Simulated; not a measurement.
**Ni2N: one candidate structure**

Where does Ni2N go from the start given, MoSi2 (C11b) type (I4/mmm, No. 139)?

Computed with an electronic-structure code (DFT PBE, scalar-relativistic, plane waves, PAW, unless a step's input says otherwise).

## (1) The system as given

It takes space group I4/mmm (No. 139, tetragonal). Conventional cell: a = 2.752 Å, b = 2.752 Å, c = 6.751 Å, α = 90.00°, β = 90.00°, γ = 90.00°. Ni (site symmetry 4mm) has 5 Ni at 2.23 to 2.26 Å and 5 N at 2.24 to 2.26 Å as nearest neighbours. N (site symmetry 4/mmm) has 10 Ni at 2.24 to 2.26 Å as nearest neighbours.

Structure file:

```cif
data_structure
_symmetry_space_group_name_H-M 'P 1'
_symmetry_Int_Tables_number 1
_cell_length_a 3.8963
_cell_length_b 3.8963
_cell_length_c 3.8963
_cell_angle_alpha 138.639
_cell_angle_beta 138.639
_cell_angle_gamma 59.926
_cell_volume 25.57
loop_
_atom_site_label
_atom_site_type_symbol
_atom_site_fract_x
_atom_site_fract_y
_atom_site_fract_z
_atom_site_occupancy
Ni1 Ni 0.66500 0.66500 0.00000 1
Ni2 Ni 0.33500 0.33500 0.00000 1
N1 N 0.00000 0.00000 0.00000 1
```

## (2) A first look at the start

input.yaml

```yaml
crystal:
  lattice:
    - [-1.3760119888, 1.3760119888, 3.3755294101]
    - [1.3760119888, -1.3760119888, 3.3755294101]
    - [1.3760119888, 1.3760119888, -3.3755294101]
  atoms:
    - { symbol: Ni, position: [0.665, 0.665, 0.0], spin: 2.0 }
    - { symbol: Ni, position: [0.335, 0.335, 0.0], spin: 2.0 }
    - { symbol: "N", position: [0.0, 0.0, 0.0] }
basis:
  ecutwfc: 420
kpoints:
  mp_grid: { grid: [10, 10, 10] }
hamiltonian:
  xc: pbe
scf:
  occupations: { method: gaussian, width: 0.1 }
  lower_state_search: "off"
output:
  forces: true
  stress: true
  eigenvalues: true
  populations: true
magnetization:
  spin_polarized: true
```

Started as:

```console
> dft run input.yaml --threads 1 --pin off --max-ram 2560MiB --backend cpu --events-out ev --progress --plain --runs-dir out
```

The log of the run, cut to the lines that bear on the results:

```text
[...]
SCF converged after 19 iterations
Magnetization: 0.0001 μB (20.5000 up, 20.5000 down)
Absolute magnetization: 0.0001 μB (∫|ρ↑−ρ↓|, with the PAW one-centre terms)
Spin contamination: 0.0000 ħ² per cell (⟨S²⟩ above its minimum at these occupations)
Per-site moments (μB) at R_I (Å): [(3.3371517930368376e-5, 0.9189878818997251), (3.337151793032701e-5, 0.9189878818997251), (-1.315937287966582e-6, 0.9249245535768316)]
Free energy (F): -12060.111891 eV
[...]
E sigma→0 (E₀):  -12060.102857 eV
Entropy (-TS):   -0.018067 eV (-6.022 meV/atom)
Fermi energy:    18.803549 eV
[...]
--- Forces (eV/Å), atoms counted from 1 ---
  atom   1  Ni    -0.00000000     0.00000000    -1.07153122
  atom   2  Ni     0.00000000     0.00000000     1.07153122
  atom   3  N      0.00000000     0.00000000    -0.00000000
[...]
--- Stress (GPa, compression-positive) ---
       18.442316       0.000000       0.000000
        0.000000      18.442316      -0.000000
        0.000000      -0.000000      35.445531
  P = ⅓ Tr σ = 24.1101 GPa (241.101 kbar)
--- Band table (eV; the first three rows and the last of 204) ---
[... band rows left out ...]
[...]
--- Löwdin populations: 3 sites ---
  site symbol       q [e]    m [muB]
     0     Ni     17.4136     0.0000
     1     Ni     17.4136     0.0000
     2      N      5.8803    -0.0000
  spilling = 0.007137 (of n_electrons = 41.000000)
```

Run time: 8.1 s. Hardware: 1 thread of Intel Xeon 6975P-C (Granite Rapids), shared host; peak memory 0.42 GiB.

Site by site:

```csv
atom,Löwdin electrons
Ni1,17.41
Ni2,17.41
N3,5.88
```

The Löwdin counts miss 0.29 of the 41 electrons, which the atomic orbitals do not span, so they are no charges.

The probe gives pressure 24.1 GPa, largest force 1.07 eV/Å, gap on this mesh none (metal). With stress or forces this large, a rough relaxation on a coarse mesh goes ahead of the careful one.

## (3) A loose first relaxation

input.yaml

```yaml
crystal:
  lattice:
    - [-1.3760119888, 1.3760119888, 3.3755294101]
    - [1.3760119888, -1.3760119888, 3.3755294101]
    - [1.3760119888, 1.3760119888, -3.3755294101]
  atoms:
    - { symbol: Ni, position: [0.665, 0.665, 0.0] }
    - { symbol: Ni, position: [0.335, 0.335, 0.0] }
    - { symbol: "N", position: [0.0, 0.0, 0.0] }
basis:
  ecutwfc: 420
kpoints:
  mp_grid: { grid: [8, 8, 8] }
hamiltonian:
  xc: pbe
scf:
  occupations: { method: gaussian, width: 0.1 }
  lower_state_search: "off"
output:
  forces: true
  stress: true
  eigenvalues: true
relax:
  adjacent_minimum: "off"
  f_tol: 0.04
  max_steps: 70
  cell: { stress_tol: 0.4 }
```

Started as:

```console
> dft run input.yaml --threads 1 --pin off --max-ram 2560MiB --backend cpu --events-out ev --progress --plain --runs-dir out
```

The log of the run:

```text
Warning: RAYON_NUM_THREADS=1 ignored (pool sized by the plan → 1); use --threads N
basis.fft_grid_basis auto: the FFT boxes are laid along the combinations [[1, 0, 1], [0, 1, 1], [0, 0, 1]] of the cell's own vectors, 2.752, 2.752 and 3.896 Å long. The dense box has 20×20×27 points. Along the cell's own vectors, as sized, it would have 27×27×27, 1.82 times as many. Of the 16 symmetry operations that the crystal satisfies within crystal.symmetry.tolerance (time reversal apart; of a slab, those that keep its plane) the dense box along the cell's own vectors carries 16, and the one as laid loses 12 of those. basis.fft_grid_basis: typed keeps the cell's own vectors: state it where this run's energies or levels are differenced outside the engine with another run's, or held beside a run that keeps those vectors.
Engine: dft, x86_64-unknown-linux-gnu
Pseudopotentials: kind: paw
Pseudopotential: Ni, paw, valence charge 18, recommended cutoff 420 eV (normal), Ni.paw
Pseudopotential: N, paw, valence charge 5, recommended cutoff 420 eV (normal), N.paw
Functional definition: PBE
  parameter kappa = 0.804
  parameter beta = 0.06672455060314922
  exchange = pbe_x(kappa = kappa, mu = beta*pi^2/3)
  correlation = pbe_c(beta = beta)
Crystal: 3 atoms, lattice volume = 25.565 Å³
Basis set: ecut = 420 eV, 527 PW (Γ), FFT grids on a1+a3, a2+a3, a3, exchange–correlation on 40×40×54 points (8 copies of the dense FFT grid, shifted against one another)
Bands: 25, of which v1, the nominal top of the filled ones, is band 21 counted from 1 (20 counted from 0)
Symmetry: 16 space group operations
Space group: I4/mmm (ITA 139), of the structure as read, at distance tolerance 2.9e-5 Å
k-points: 59 of 512
Non-local potential: Ni, projectors of the file, l = 0: 3, l = 1: 2, l = 2: 3, l = 3: 1
Non-local potential: N, projectors of the file, l = 0: 2, l = 1: 2, l = 2: 1
PAW form: soft (Blöchl's): semilocal exchange-correlation on the pseudo side does not see the compensation charge
PAW one-centre angular grid: Ni, 590 points (default); XC on 64 Gauss nodes
PAW one-centre angular grid: N, 110 points (default); XC on 64 Gauss nodes
Initial density: superposition of atomic densities (neutral atoms: chi_scale 0, normalization atom), corrected by the library's trained network
Initial wavefunctions: pseudopotential atomic-orbital guess
Functional: x = pbe(κ = 0.804, μ = 0.2195149727645171), c = pbe(β = 0.06672455060314922)
SCF iter   1: F=—  HF=-12060.117731 eV  |F-HF|=—  |Δ(HF+E_count)|=         —  Δρ=8.63e-3  dr2=1.05e-2  ethr=1.77e-3  ⟨swp⟩=4.6  Hψ=5107  notcnv=0
preconditioner: auto → Kerker (q_TF=auto, 2.952 Å⁻¹)  [metal: Δε(μ)=0.045 eV  Ē_g=8.498 eV  σ=0.100 eV  W_gap=0.25  n_scr=10 (ndim 8)  ℏωp=36.7 eV  f_vac=0.000  D(μ)=3.26/eV (n_scr^D=36)]
SCF iter   2: F=—  HF=-12060.117595 eV  |F-HF|=—  |Δ(HF+E_count)|=   1.37e-4  Δρ=3.33e-3  dr2=1.68e-3  ethr=2.57e-5  ⟨swp⟩=2.2  Hψ=3053  notcnv=0
SCF iter   3: F=—  HF=-12060.117653 eV  |F-HF|=—  |Δ(HF+E_count)|=   5.89e-5  Δρ=1.42e-3  dr2=3.57e-4  ethr=4.10e-6  ⟨swp⟩=1.1  Hψ=1486  notcnv=0
SCF iter   4: F=—  HF=-12060.117629 eV  |F-HF|=—  |Δ(HF+E_count)|=   2.44e-5  Δρ=2.52e-4  dr2=9.44e-6  ethr=8.72e-7  ⟨swp⟩=1.8  Hψ=2110  notcnv=0
SCF iter   5: F=—  HF=-12060.117630 eV  |F-HF|=—  |Δ(HF+E_count)|=   4.80e-7  Δρ=1.06e-4  dr2=1.77e-6  ethr=2.30e-8  ⟨swp⟩=2.3  Hψ=2245  notcnv=0
SCF iter   6: F=—  HF=-12060.117629 eV  |F-HF|=—  |Δ(HF+E_count)|=   1.76e-7  Δρ=2.54e-5  dr2=8.58e-8  ethr=2.44e-10  ⟨swp⟩=4.8  Hψ=6968  notcnv=0
SCF iter   7: F=-12060.117629 eV  HF=-12060.117629 eV  |F-HF|=3.78e-9  |Δ(HF+E_count)|=   2.14e-8  Δρ=7.92e-6  dr2=1.34e-8  ethr=2.09e-10  ⟨swp⟩=4.1  Hψ=5430  notcnv=0
SCF 1 converged in 7 iterations: F = -12060.117629 eV  dr2 = 1.34e-8
relax step   1: F+E_penalty+E_count = -12060.11762939 eV  Δ(F+E_penalty+E_count) = +0.000e0 eV  max|allowed force component| = 1.092e0 eV/Å  Δτ_max = 0.0000 Å  P = +24.038 GPa  Ω = 25.565 Å³  (7 SCF iters, dr2 threshold 1.00e-7 eV, accepted)
Crystal: 3 atoms, lattice volume = 26.550 Å³
Basis set: ecut = 420 eV, 543 PW (Γ), FFT grids on a1+a3, a2+a3, a3, exchange–correlation on 40×40×54 points (8 copies of the dense FFT grid, shifted against one another)
Initial density: handed on by an earlier stage of this run
Initial wavefunctions: those handed on with the density
iter 1 solved again at ethr=4.65e-5 eV; its pass at ethr=3.10e-3 eV (dr2=1.91e-2 eV) is discarded
SCF iter   1: F=—  HF=-12060.289834 eV  |F-HF|=—  |Δ(HF+E_count)|=         —  Δρ=8.42e-3  dr2=1.85e-2  ethr=4.65e-5  ⟨swp⟩=1.1  Hψ=7091  notcnv=0
preconditioner: auto → Kerker (q_TF=auto, 2.933 Å⁻¹)  [metal: Δε(μ)=0.018 eV  Ē_g=8.179 eV  σ=0.100 eV  W_gap=0.10  n_scr=10 (ndim 8)  ℏωp=36.0 eV  f_vac=0.000  D(μ)=3.41/eV (n_scr^D=36)]
SCF iter   2: F=—  HF=-12060.287886 eV  |F-HF|=—  |Δ(HF+E_count)|=   1.95e-3  Δρ=4.06e-3  dr2=5.97e-3  ethr=4.51e-5  ⟨swp⟩=1.0  Hψ=1476  notcnv=0
SCF iter   3: F=—  HF=-12060.286821 eV  |F-HF|=—  |Δ(HF+E_count)|=   1.06e-3  Δρ=1.50e-3  dr2=6.88e-4  ethr=1.46e-5  ⟨swp⟩=1.0  Hψ=1497  notcnv=0
SCF iter   4: F=—  HF=-12060.286707 eV  |F-HF|=—  |Δ(HF+E_count)|=   1.14e-4  Δρ=4.65e-4  dr2=3.36e-5  ethr=1.68e-6  ⟨swp⟩=2.1  Hψ=2223  notcnv=0
SCF iter   5: F=—  HF=-12060.286697 eV  |F-HF|=—  |Δ(HF+E_count)|=   9.87e-6  Δρ=7.13e-5  dr2=1.31e-6  ethr=8.20e-8  ⟨swp⟩=2.1  Hψ=2401  notcnv=0
SCF iter   6: F=-12060.286697 eV  HF=-12060.286697 eV  |F-HF|=1.16e-8  |Δ(HF+E_count)|=   8.72e-9  Δρ=2.21e-5  dr2=4.66e-8  ethr=7.32e-10  ⟨swp⟩=6.3  Hψ=6896  notcnv=0
SCF 2 converged in 6 iterations: F = -12060.286697 eV  dr2 = 4.66e-8
relax step   2: F+E_penalty+E_count = -12060.28669718 eV  Δ(F+E_penalty+E_count) = -1.691e-1 eV  max|allowed force component| = 1.006e0 eV/Å  Δτ_max = 0.0128 Å  P = +12.346 GPa  Ω = 26.550 Å³  energy of the carried Pulay correction = -2.376e-3 eV  (6 SCF iters, dr2 threshold 3.00e-7 eV, accepted)
Crystal: 3 atoms, lattice volume = 27.626 Å³
Basis set: ecut = 420 eV, 561 PW (Γ), FFT grids on a1+a3, a2+a3, a3, exchange–correlation on 40×40×54 points (8 copies of the dense FFT grid, shifted against one another)
iter 1 solved again at ethr=1.96e-4 eV; its pass at ethr=3.10e-3 eV (dr2=8.03e-2 eV) is discarded
SCF iter   1: F=—  HF=-12060.555696 eV  |F-HF|=—  |Δ(HF+E_count)|=         —  Δρ=1.67e-2  dr2=7.92e-2  ethr=1.96e-4  ⟨swp⟩=1.5  Hψ=8243  notcnv=0
preconditioner: auto → Kerker (q_TF=auto, 2.914 Å⁻¹)  [metal: Δε(μ)=0.002 eV  Ē_g=7.895 eV  σ=0.100 eV  W_gap=0.01  n_scr=10 (ndim 8)  ℏωp=35.3 eV  f_vac=0.000  D(μ)=3.54/eV (n_scr^D=44)]
SCF iter   2: F=—  HF=-12060.547515 eV  |F-HF|=—  |Δ(HF+E_count)|=   8.18e-3  Δρ=8.77e-3  dr2=2.88e-2  ethr=1.93e-4  ⟨swp⟩=1.9  Hψ=1595  notcnv=0
SCF iter   3: F=—  HF=-12060.542359 eV  |F-HF|=—  |Δ(HF+E_count)|=   5.16e-3  Δρ=2.28e-3  dr2=1.53e-3  ethr=7.03e-5  ⟨swp⟩=2.7  Hψ=2308  notcnv=0
SCF iter   4: F=—  HF=-12060.542105 eV  |F-HF|=—  |Δ(HF+E_count)|=   2.54e-4  Δρ=8.69e-4  dr2=1.14e-4  ethr=3.73e-6  ⟨swp⟩=2.2  Hψ=2268  notcnv=0
SCF iter   5: F=—  HF=-12060.542093 eV  |F-HF|=—  |Δ(HF+E_count)|=   1.13e-5  Δρ=1.43e-4  dr2=7.25e-6  ethr=2.78e-7  ⟨swp⟩=2.5  Hψ=2373  notcnv=0
SCF iter   6: F=-12060.542092 eV  HF=-12060.542092 eV  |F-HF|=1.84e-7  |Δ(HF+E_count)|=   8.66e-7  Δρ=4.90e-5  dr2=2.89e-7  ethr=7.32e-10  ⟨swp⟩=5.1  Hψ=8194  notcnv=0
SCF 3 converged in 6 iterations: F = -12060.542092 eV  dr2 = 2.89e-7
relax step   3: F+E_penalty+E_count = -12060.54209221 eV  Δ(F+E_penalty+E_count) = -2.554e-1 eV  max|allowed force component| = 7.549e-1 eV/Å  Δτ_max = 0.0392 Å  P = +0.350 GPa  Ω = 27.626 Å³  energy of the carried Pulay correction = -4.872e-3 eV  (6 SCF iters, dr2 threshold 3.00e-7 eV, accepted)
[... from here on, the SCF cycles and remarks between the steps are left out ...]
relax step   4: F+E_penalty+E_count = -12060.81363827 eV  Δ(F+E_penalty+E_count) = -2.715e-1 eV  max|allowed force component| = 4.184e-1 eV/Å  Δτ_max = 0.0453 Å  P = -5.125 GPa  Ω = 27.982 Å³  energy of the carried Pulay correction = -5.675e-3 eV  (7 SCF iters, dr2 threshold 3.00e-7 eV, accepted)
relax step   5: F+E_penalty+E_count = -12061.08404922 eV  Δ(F+E_penalty+E_count) = -2.704e-1 eV  max|allowed force component| = 2.175e-4 eV/Å  Δτ_max = 0.0432 Å  P = -5.408 GPa  Ω = 27.629 Å³  energy of the carried Pulay correction = -4.878e-3 eV  (7 SCF iters, dr2 threshold 3.00e-7 eV, accepted)
relax step   6: F+E_penalty+E_count = -12061.19718655 eV  Δ(F+E_penalty+E_count) = -1.131e-1 eV  max|allowed force component| = 4.264e-1 eV/Å  Δτ_max = 0.0343 Å  P = -1.676 GPa  Ω = 26.862 Å³  energy of the carried Pulay correction = -3.111e-3 eV  (6 SCF iters, dr2 threshold 3.00e-7 eV, accepted)
relax step   7: F+E_penalty+E_count = -12061.20631719 eV  Δ(F+E_penalty+E_count) = -9.131e-3 eV  max|allowed force component| = 6.279e-2 eV/Å  Δτ_max = 0.0172 Å  P = -1.260 GPa  Ω = 26.722 Å³  energy of the carried Pulay correction = -2.783e-3 eV  (7 SCF iters, dr2 threshold 3.00e-7 eV, accepted)
relax step   8: F+E_penalty+E_count = -12061.20710797 eV  Δ(F+E_penalty+E_count) = -7.908e-4 eV  max|allowed force component| = 1.970e-2 eV/Å  Δτ_max = 0.0016 Å  P = +0.654 GPa  Ω = 26.569 Å³  energy of the carried Pulay correction = -2.422e-3 eV  (6 SCF iters, dr2 threshold 3.00e-7 eV, accepted)
relax step   9: F+E_penalty+E_count = -12061.20712847 eV  Δ(F+E_penalty+E_count) = -2.050e-5 eV  max|allowed force component| = 3.726e-4 eV/Å  Δτ_max = 0.0002 Å  P = +0.001 GPa  Ω = 26.621 Å³  energy of the carried Pulay correction = -2.545e-3 eV  (6 SCF iters, dr2 threshold 3.00e-7 eV, accepted)
relax step  10: F+E_penalty+E_count = -12061.32871437 eV  Δ(F+E_penalty+E_count) = -1.216e-1 eV  max|allowed force component| = 2.248e-2 eV/Å  Δτ_max = 0.0000 Å  P = +5.669 GPa  Ω = 26.621 Å³  stress off target by 1.55e1 GPa  SCF on the basis re-selected at this cell (its energy is not comparable with the rows above)  (8 SCF iters)
relax step  11: F+E_penalty+E_count = -12061.37545248 eV  Δ(F+E_penalty+E_count) = -4.674e-2 eV  max|allowed force component| = 6.166e-3 eV/Å  Δτ_max = 0.0101 Å  P = +2.400 GPa  Ω = 27.013 Å³  energy of the carried Pulay correction = -9.741e-4 eV  (6 SCF iters, dr2 threshold 3.00e-7 eV, accepted)
relax step  12: F+E_penalty+E_count = -12061.38638677 eV  Δ(F+E_penalty+E_count) = -1.093e-2 eV  max|allowed force component| = 4.209e-2 eV/Å  Δτ_max = 0.0082 Å  P = -0.521 GPa  Ω = 27.409 Å³  energy of the carried Pulay correction = -2.096e-3 eV  (6 SCF iters, dr2 threshold 3.00e-7 eV, accepted)
relax step  13: F+E_penalty+E_count = -12061.38794530 eV  Δ(F+E_penalty+E_count) = -1.559e-3 eV  max|allowed force component| = 3.998e-3 eV/Å  Δτ_max = 0.0008 Å  P = -0.015 GPa  Ω = 27.341 Å³  energy of the carried Pulay correction = -1.889e-3 eV  (6 SCF iters, dr2 threshold 3.00e-7 eV, accepted)
Basis set: ecut = 420 eV, 527 PW (Γ), FFT grids on a1+a3, a2+a3, a3, exchange–correlation on 36×36×64 points (8 copies of the dense FFT grid, shifted against one another)
iter 1 solved again at ethr=3.32e-8 eV; its pass at ethr=3.10e-3 eV (dr2=1.36e-5 eV) is discarded
SCF iter   1: F=—  HF=-12061.389821 eV  |F-HF|=—  |Δ(HF+E_count)|=         —  Δρ=1.22e-3  dr2=1.18e-5  ethr=3.32e-8  ⟨swp⟩=3.1  Hψ=9621  notcnv=0
preconditioner: auto → Kerker (q_TF=auto, 2.919 Å⁻¹)  [metal: Δε(μ)=0.006 eV  Ē_g=8.417 eV  σ=0.100 eV  W_gap=0.04  n_scr=10 (ndim 8)  ℏωp=35.5 eV  f_vac=0.000  D(μ)=2.79/eV (n_scr^D=32)]
SCF iter   2: F=—  HF=-12061.390518 eV  |F-HF|=—  |Δ(HF+E_count)|=   6.97e-4  Δρ=6.23e-4  dr2=3.07e-6  ethr=2.88e-8  ⟨swp⟩=1.0  Hψ=1475  notcnv=0
SCF iter   3: F=—  HF=-12061.390748 eV  |F-HF|=—  |Δ(HF+E_count)|=   2.30e-4  Δρ=1.94e-5  dr2=5.33e-8  ethr=7.48e-9  ⟨swp⟩=2.0  Hψ=1803  notcnv=0
SCF iter   4: F=—  HF=-12061.390748 eV  |F-HF|=—  |Δ(HF+E_count)|=   8.21e-9  Δρ=7.48e-6  dr2=5.91e-9  ethr=1.30e-10  ⟨swp⟩=2.1  Hψ=2072  notcnv=0
iter 5 did not close the SCF: its close was put off for the readings that it lacked (scf_convergence_deferred on its scf_iter line)
SCF iter   5: F=-12061.390748 eV  HF=-12061.390748 eV  |F-HF|=3.82e-11  |Δ(HF+E_count)|=   9.72e-9  Δρ=7.55e-7  dr2=1.18e-10  ethr=1.44e-11  ⟨swp⟩=2.0  Hψ=1910  notcnv=0
SCF iter   6: F=-12061.390748 eV  HF=-12061.390748 eV  |F-HF|=7.28e-12  |Δ(HF+E_count)|=  2.00e-11  Δρ=2.17e-7  dr2=1.60e-11  ethr=1.00e-12  ⟨swp⟩=2.8  Hψ=4956  notcnv=0
SCF 14 converged in 6 iterations: F = -12061.390748 eV  dr2 = 1.60e-11
relax step  14: F+E_penalty+E_count = -12061.39074808 eV  Δ(F+E_penalty+E_count) = -2.803e-3 eV  max|allowed force component| = 5.155e-3 eV/Å  Δτ_max = 0.0000 Å  P = +0.012 GPa  Ω = 27.341 Å³  stress off target by 2.23e-1 GPa  SCF on the basis re-selected at this cell (its energy is not comparable with the rows above)  (6 SCF iters)
basis re-selected at this cell: Δ(F+E_penalty+E_count) = -2.803e-3 eV, ΔP = +0.027 GPa vs the last step (what re-selecting the basis moved, of the pressure what is left beyond the Pulay correction that the steps carried, after the strain that the cell walked since its last selection, with what the two solves' SCF thresholds leave and, on support functions, any second-order correction that the steps lacked; it is no measure of the basis error at this ecutwfc). The dense FFT grid was sized anew with the basis: this SCF ran on 18×18×32 points, the steps before it on 18×18×30, so part of this shift can come from that change (see relax.cell in the input reference). This SCF's stress stands 2.23e-1 GPa from its target on what of the cell is left free (relax.cell.stress_tol is 4.00e-1 GPa) and its largest allowed force component is 5.15e-3 eV/Å (relax.f_tol is 4.00e-2 eV/Å): within both
SCF converged after 6 iterations
Free energy (F): -12061.390748 eV
Harris-Foulkes:  -12061.390748 eV  (|F-HF|=7.28e-12)
Internal energy: -12061.376813 eV  (E = F + TS)
E sigma→0 (E₀):  -12061.383780 eV
Entropy (-TS):   -0.013935 eV (-4.645 meV/atom)
Fermi energy:    17.327109 eV
--- Per-component energies (eV) ---
  E_band       = -559.379543
  E_kinetic    = 689.940186
  E_local      = -7254.640260  (includes V_loc(G=0)·N_el)
  E_nonlocal   = 1325.459339
  E_hartree    = 3024.892228
  E_xc         = -228.044597
  E_vxc        = -293.007022  (∫ρ·V_xc dr)
  E_paw        = -3390.424658  (= ΣΔE_a)
  E_vpaw       = -1076.917063  (= ΣTr[D̂ρ^β])
  E_aug_tail   = 0.000889  (compensation charges beyond the density's cutoff)
  E_ewald      = -6228.559940
  E_smearing   = -0.013935  (= −TS)
  E_closure    = -0.000000  (closes the sum)
  Σ components = -12061.390748   (vs F -12061.390748, Δ=0.00e0)
--- Forces (eV/Å), atoms counted from 1 ---
  atom   1  Ni    -0.00000000     0.00000000    -0.00515457
  atom   2  Ni     0.00000000     0.00000000     0.00515457
  atom   3  N     -0.00000000     0.00000000     0.00000000
  max |Σ_I F_I| component: 2.08e-17 eV/Å
--- Stress (GPa, compression-positive) ---
       -0.093951       0.000000       0.000000
        0.000000      -0.093951      -0.000000
        0.000000      -0.000000       0.223340
  P = ⅓ Tr σ = 0.0118 GPa (0.118 kbar)
--- Band table (eV; the first three rows and the last of 59) ---
  k-point 0: bands = ["-85.9509", "-85.9297", "-46.4566", "-46.2973", "-46.2887", "-46.2887", "-46.2755", "-46.2755", "0.1018", "10.2072", "12.5573", "14.0589", "14.3886", "14.4128", "14.4128", "14.8418", "15.9328", "15.9328", "16.3913", "16.6949", "17.0609", "18.6796", "18.6796", "26.2582", "28.0635"]
  k-point 1: bands = ["-85.9472", "-85.9277", "-46.4494", "-46.3120", "-46.3030", "-46.2933", "-46.2884", "-46.2864", "0.5647", "10.7298", "12.4270", "13.2255", "14.1746", "14.2698", "15.2278", "15.3039", "15.7293", "15.7919", "16.3981", "16.6866", "17.3929", "17.7219", "18.6327", "27.5915", "27.6768"]
  k-point 2: bands = ["-85.9384", "-85.9229", "-46.4320", "-46.3376", "-46.3351", "-46.3335", "-46.3194", "-46.2934", "1.7720", "11.7358", "11.8794", "12.2083", "13.4845", "14.7116", "15.2024", "15.5567", "15.6708", "15.9440", "16.0670", "16.7250", "17.9436", "18.5213", "18.8336", "26.6752", "26.7229"]
  k-point 58: bands = ["-85.9410", "-85.9396", "-46.3918", "-46.3627", "-46.2972", "-46.2972", "-46.2670", "-46.2670", "0.2832", "8.5747", "13.6325", "13.7574", "14.1604", "14.1604", "14.7205", "15.5908", "16.4668", "16.6173", "16.7409", "16.7409", "18.0014", "18.0014", "18.2066", "23.0242", "30.8245"]
--- Relaxed structure (12 steps of the walk, 12 accepted, 2 SCFs on fresh bases) ---
  F+E_penalty+E_count = -12061.39074808 eV   max|allowed force component| = 5.155e-3 eV/Å   (the final SCF, on the basis selected at the relaxed cell)
  cell:  # Å, volume = 27.3405 Å³
    - [-1.260095894476397, 1.260095894476397, 4.304666222184622]
    - [1.260095894476397, -1.260095894476397, 4.304666222184622]
    - [1.260095894476397, 1.260095894476397, -4.304666222184622]
  atoms:
    - { symbol: Ni, position: [0.6388550318003929, 0.6388550318003929, -1.1836640913944742e-35] }
    - { symbol: Ni, position: [0.36114496819960723, 0.36114496819960723, 8.880838731657751e-36] }
    - { symbol: N, position: [1.7665708765054483e-19, 1.7665708765054483e-19, -1.5536437255607338e-35] }
```

Run time: 18 s. Hardware: 1 thread of Intel Xeon 6975P-C (Granite Rapids), shared host; peak memory 0.38 GiB.

Relaxation path:

| step | energy from step 1 (eV/cell) | largest force component (eV/Å) | pressure (GPa) | volume (Å³) |
| --- | --- | --- | --- | --- |
| 1 | 0.0000 | 1.0925 | 24.04 | 25.57 |
| 2 | -0.1691 | 1.0059 | 12.35 | 26.55 |
| 3 | -0.4245 | 0.7549 | 0.35 | 27.63 |
| 4 | -0.6960 | 0.4184 | -5.13 | 27.98 |
| 5 | -0.9664 | 0.0002 | -5.41 | 27.63 |
| 6 | -1.0796 | 0.4264 | -1.68 | 26.86 |
| 7 | -1.0887 | 0.0628 | -1.26 | 26.72 |
| 8 | -1.0895 | 0.0197 | 0.65 | 26.57 |
| 9 | -1.0895 | 0.0004 | 0.00 | 26.62 |
| 10 | -1.2111 | 0.0225 | 5.67 | 26.62 |
| 11 | -1.2578 | 0.0062 | 2.40 | 27.01 |
| 12 | -1.2688 | 0.0421 | -0.52 | 27.41 |
| 13 | -1.2703 | 0.0040 | -0.01 | 27.34 |
| 14 | -1.2731 | 0.0052 | 0.01 | 27.34 |

Step 1 is the start. Steps 10, 14 each repeat the geometry before them on a plane-wave basis chosen anew, so the energy can jump there without any move.

Lengths and angles in the start's conventional setting:

|  | before | after | change |
| --- | --- | --- | --- |
| a (Å) | 2.752 | 2.520 | -8.4 % |
| b (Å) | 2.752 | 2.520 | -8.4 % |
| c (Å) | 6.751 | 8.609 | +27.5 % |
| volume (Å³/atom) | 8.52 | 9.11 | +6.9 % |
| shortest distance (Å) | 2.228 | 2.146 | -3.7 % |
| space group (0.01 Å) | I4/mmm | I4/mmm | same |

The run keeps the 16 symmetry operations of the start, so it could not have lowered the symmetry.

(Part 1 of 2 ends here.)
